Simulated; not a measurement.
# GaN: the cost of one run

Method: DFT PBE+D3(BJ), scalar-relativistic, plane waves, PAW.

**1. Starting point**

It takes space group P3m1 (No. 156, trigonal). The conventional cell has a = 3.275 Å, b = 3.275 Å, c = 28.000 Å, α = 90.00°, β = 90.00°, γ = 120.00°. Around Ga (site symmetry 3m) lie 3 N at 1.93 Å. N (site symmetry 3m) has 3 Ga at 1.93 Å as nearest neighbours.

As a file:

```cif
data_structure
_symmetry_space_group_name_H-M 'P3m1'
_symmetry_Int_Tables_number 156
_cell_length_a 3.2753
_cell_length_b 3.2753
_cell_length_c 28.0000
_cell_angle_alpha 90.000
_cell_angle_beta 90.000
_cell_angle_gamma 120.000
_cell_volume 260.13
loop_
_atom_site_label
_atom_site_type_symbol
_atom_site_symmetry_multiplicity
_atom_site_Wyckoff_symbol
_atom_site_fract_x
_atom_site_fract_y
_atom_site_fract_z
_atom_site_occupancy
Ga1 Ga 1 b 0.33333 0.66667 0.50689 1
N1 N 1 c 0.66667 0.33333 0.49311 1
```

**7. Setting up the map**

Atoms count from 1 in the order of the input.

The upper layer of a bilayer is slid over the lower one; relaxed at each slide: the heights of all atoms; the origin of the map has Ga3 above Ga1.

The axes are (1) slide of the upper layer along the first cell vector, from Ga3 above Ga1: 6 values from 0.000 to 0.833, periodic; (2) slide of the upper layer along the second cell vector, from Ga3 above Ga1: 6 values from 0.000 to 0.833, periodic.

Relaxed at each point: the heights of all atoms. Points are written as (first, second).

The two vectors of the plane (Å): (3.207, 0.000, 0.000); (-1.603, 2.777, 0.000).

(The set-up runs are not shown.)

**8. Point (0/6, 0/6) of the map's two axes**

input.yaml

```yaml
crystal:
  lattice:
    - [3.2066588561, 0.0, 0.0]
    - [-1.603329428, 2.7770480307, 0.0]
    - [0.0, 0.0, 17.5]
  atoms:
    - { symbol: Ga, position: [0.3333333333, 0.6666666667, 0.2571428571] }
    - { symbol: "N", position: [0.6666666667, 0.3333333333, 0.2571428571] }
    - { symbol: Ga, position: [0.3333333333, 0.6666666667, 0.4914285714] }
    - { symbol: "N", position: [0.6666666667, 0.3333333333, 0.4914285714] }
basis:
  ecutwfc: 420
kpoints:
  mp_grid: { grid: [9, 9, 1] }
hamiltonian:
  xc: pbe
  dispersion: d3bj
scf:
  occupations: { method: gaussian, width: 0.05 }
output:
  forces: true
  eigenvalues: true
relax:
  adjacent_minimum: "off"
  f_tol: 0.003
  max_steps: 20
  constraints: [{ site: 0 }, { sites: [1, 2, 3], fix: xy }]
efield:
  axis: 3
  dipole_correction: true
  ramp_width: 0.04
```

Started as:

```
> dft run input.yaml --threads 1 --pin off --max-ram 3072MiB --backend cpu --events-out ev --progress --plain --runs-dir out
```

**Question.** How long does this run take on 1 thread of AMD EPYC 9R45 (Zen 5), shared host, and how much memory does it need?

About 6.2 s, with a peak of 0.4 GiB.
